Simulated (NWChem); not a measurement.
**CH3BrClFSi (SMILES C[Si](F)(Cl)Br): levels of theory compared**

We compute a comparison of 4 runs (HF/STO-3G, HF/3-21G, B3LYP/6-31G*) of CH3BrClFSi. 

Program for the calculation: NWChem 7.3.0.

### 1 The system as given

CH3BrClFSi: 8 atoms, total charge 0, spin state singlet. As SMILES, `C[Si](F)(Cl)Br`. Geometry: relaxed at PBE0-D4/def2-TZVP.

Bond lengths: C1–Si2 1.838 Å, Si2–F3 1.587 Å, Si2–Cl4 2.035 Å, Si2–Br5 2.201 Å, C1–H6 1.092 Å, C1–H7 1.092 Å, C1–H8 1.091 Å. Some angles: C1–Si2–F3 110.1°, C1–Si2–Cl4 111.4°, C1–Si2–Br5 111.6°, F3–Si2–Cl4 107.1°, F3–Si2–Br5 107.2°, Cl4–Si2–Br5 109.2°, Si2–C1–H6 109.9°, Si2–C1–H7 110.0°, Si2–C1–H8 110.3°, H6–C1–H7 109.0°.

### 2 Energy and forces at HF/STO-3G (run 1)

The input, ch3brclfsi.nw:

```
start ch3brclfsi
title "CH3BrClFSi"
memory 2200 mb

geometry units angstroms noautosym nocenter noautoz
C    -0.785900   -0.285400    0.603400
Si    0.667800    0.130900   -0.440600
F     1.956800   -0.626200    0.090700
Cl    0.386900   -0.448300   -2.370700
Br    1.112300    2.285900   -0.388900
H    -0.971300   -1.361400    0.569800
H    -0.600400    0.011300    1.637800
H    -1.673800    0.236200    0.242400
end

basis spherical bse
* library STO-3G
end

scf
thresh 1e-08
maxiter 80
noprint "final vectors analysis"
end

task scf gradient
```

Run with:

```console
nwchem ch3brclfsi.nw > ch3brclfsi.out
```

Standard output:

```text
[...]
  functions       =    49
[...]
  wavefunction    = RHF
[...]
         Total SCF energy =  -3422.193546265904
      One-electron energy =  -5827.997709738650
      Two-electron energy =   1881.022589847738
 Nuclear repulsion energy =    524.781573625008
        Time for solution =      3.5s
[...]
                         RHF ENERGY GRADIENTS
    atom               coordinates                        gradient
                 x          y          z           x          y          z
   1 C      -1.485136  -0.539328   1.140261    0.011226   0.002932  -0.003183
   2 Si      1.261959   0.247365  -0.832613   -0.003939  -0.019097  -0.019357
   3 F       3.697816  -1.183346   0.171398   -0.012109   0.008300  -0.003759
   4 Cl      0.731135  -0.847164  -4.479973    0.005417   0.008752   0.025392
   5 Br      2.101942   4.319725  -0.734914    0.001063  -0.000444   0.000252
   6 H      -1.835491  -2.572673   1.076766    0.000579  -0.008984  -0.002110
   7 H      -1.134591   0.021354   3.094993    0.002917   0.003154   0.007702
   8 H      -3.163023   0.446353   0.458070   -0.005154   0.005387  -0.004938
[...]
```

It took 6.9 s on 1 thread of AMD EPYC 9R45 (Zen 5), shared host; peak memory 0.1 GiB.

### 3 Energy and gradient at HF/3-21G (run 2)

The input, struct.nw:

```
echo
start struct
memory stack 880 mb heap 220 mb global 1100 mb

geometry units angstroms noautosym nocenter noautoz
 C       -0.785900      -0.285400       0.603400
 Si       0.667800       0.130900      -0.440600
 F        1.956800      -0.626200       0.090700
 Cl       0.386900      -0.448300      -2.370700
 Br       1.112300       2.285900      -0.388900
 H       -0.971300      -1.361400       0.569800
 H       -0.600400       0.011300       1.637800
 H       -1.673800       0.236200       0.242400
end

basis "ao basis" spherical bse
 * library 3-21G
end

scf
 thresh 1e-08
 maxiter 80
 print low
end

task scf gradient
```

Run with:

```console
nwchem struct.nw > struct.out
```

Standard output:

```text
[...]
  functions       =    72
[...]
  wavefunction    = RHF
[...]
         Total SCF energy =  -3443.205037838551
      One-electron energy =  -5839.122156519012
      Two-electron energy =   1871.135545055453
 Nuclear repulsion energy =    524.781573625008
        Time for solution =      4.3s
[...]
                         RHF ENERGY GRADIENTS
    atom               coordinates                        gradient
                 x          y          z           x          y          z
   1 C      -1.485136  -0.539328   1.140261    0.011314   0.002938  -0.005004
   2 Si      1.261959   0.247365  -0.832613    0.013455  -0.005216  -0.022582
   3 F       3.697816  -1.183346   0.171398   -0.027693   0.016753  -0.010483
   4 Cl      0.731135  -0.847164  -4.479973    0.007496   0.014269   0.040520
   5 Br      2.101942   4.319725  -0.734914   -0.005591  -0.029316  -0.001661
   6 H      -1.835491  -2.572673   1.076766    0.001037  -0.005380  -0.001876
   7 H      -1.134591   0.021354   3.094993    0.002629   0.002382   0.004539
   8 H      -3.163023   0.446353   0.458070   -0.002647   0.003569  -0.003453
 Task  times  cpu:        7.3s     wall:        7.3s
 Total times  cpu:        7.3s     wall:        7.3s
```

It took 7.8 s on 1 thread of AMD EPYC 9R45 (Zen 5), shared host; peak memory 0.1 GiB.

Run 3 isn't shown in full; the table further down has it.

### 4 Energy and forces at B3LYP/6-31G(d) (Cartesian functions) (run 4)

The input, mol.nw:

```
start mol
memory stack 880 mb heap 220 mb global 1100 mb
charge 0

geometry units angstrom noautosym nocenter noautoz
C    -0.785900   -0.285400    0.603400
Si    0.667800    0.130900   -0.440600
F     1.956800   -0.626200    0.090700
Cl    0.386900   -0.448300   -2.370700
Br    1.112300    2.285900   -0.388900
H    -0.971300   -1.361400    0.569800
H    -0.600400    0.011300    1.637800
H    -1.673800    0.236200    0.242400
end

basis
* library 6-31G*
end

dft
xc b3lyp
mult 1
grid fine
convergence energy 1e-08
iterations 100
mulliken
end

task dft gradient
```

Run with:

```console
nwchem mol.nw > mol.out
```

Standard output:

```text
[...]
          Wavefunction type:  closed shell.
          No. of atoms     :     8
          No. of electrons :    84
[...]
          Charge           :     0
          Spin multiplicity:     1
[...]
          AO basis - number of functions:   109
[...]
              XC Information
              --------------
                         B3LYP Method XC Potential
                     Hartree-Fock (Exact) Exchange  0.200
                        Slater Exchange Functional  0.800 local
                    Becke 1988 Exchange Functional  0.720 non-local
              Lee-Yang-Parr Correlation Functional  0.810
                  VWN I RPA Correlation Functional  0.190 local
[...]
 d= 0,ls=0.0,diis     1  -3463.4131981301 -3.99D+03  1.53D-02  2.08D+00     3.6
[...]
 d= 0,ls=0.0,diis    10  -3463.5042423275 -1.22D-09  2.01D-07  8.95D-10    26.9
         Total DFT energy =    -3463.504242327523
      One electron energy =    -5857.092315360009
           Coulomb energy =     2026.458676070665
    Exchange-Corr. energy =     -157.652176663187
 Nuclear repulsion energy =      524.781573625008
[...]
      Total Density - Mulliken Population Analysis
     ---------------------------------------------
    Atom       Charge   Shell Charges
 -----------   ------   -------------------------------------------------------
    1 C    6     6.67   1.99  0.67  2.15  0.67  1.16  0.02
    2 Si  14    13.18   2.00  1.99  5.96  1.04  1.59  0.03  0.30  0.27
    3 F    9     9.32   1.99  0.96  3.32  0.91  2.05  0.08
    4 Cl  17    17.21   2.00  1.99  5.97  1.46  3.66  0.55  1.61 -0.03
    5 Br  35    35.23   2.00  1.99  6.00  1.93  5.99  1.61  3.88  0.37  1.38  7.02  2.95  0.12
    6 H    1     0.80   0.51  0.28
    7 H    1     0.80   0.51  0.28
    8 H    1     0.80   0.52  0.28
[...]
  wavefunction    = closed shell
[...]
```

Run time: 48 s. Hardware: 1 thread of AMD EPYC 9R45 (Zen 5), shared host; peak memory 0.13 GiB.

### 5 The series

```csv
run,level,iteration cap,module,energy (Eh),dipole moment (D),largest force (eV/Å),wall time
1,HF/STO-3G,80,scf,-3422.193546,2.80,1.413,6.9 s
2,HF/3-21G,80,scf,-3443.205038,–,2.242,7.8 s
3,B3LYP/6-31G* (spherical functions),100,dft,-3463.488860,2.34,0.835,48 s
4,B3LYP/6-31G* (Cartesian functions),100,dft,-3463.504242,2.33,0.782,48 s
```

### 6 Summary of results

| quantity | value |
| --- | --- |
| run 4: total energy | -3463.50424 Eh |
| run 4: dipole moment | 2.33 D |
| run 4: HOMO energy | -8.46 eV |
| run 4: LUMO energy | 0.06 eV |
| run 4: HOMO–LUMO gap | 8.51 eV |
| run 4: largest force on an atom | 0.782 eV/Å |

What this shows: Over runs 1, 3, 4 the dipole moment (its size) runs from 2.33 D (B3LYP/6-31G*) to 2.80 D (HF/STO-3G). The two ends differ in method and basis. In run 1 the basis is minimal, so the values are rough. All runs together took 1.8 min, the longest 48 s.
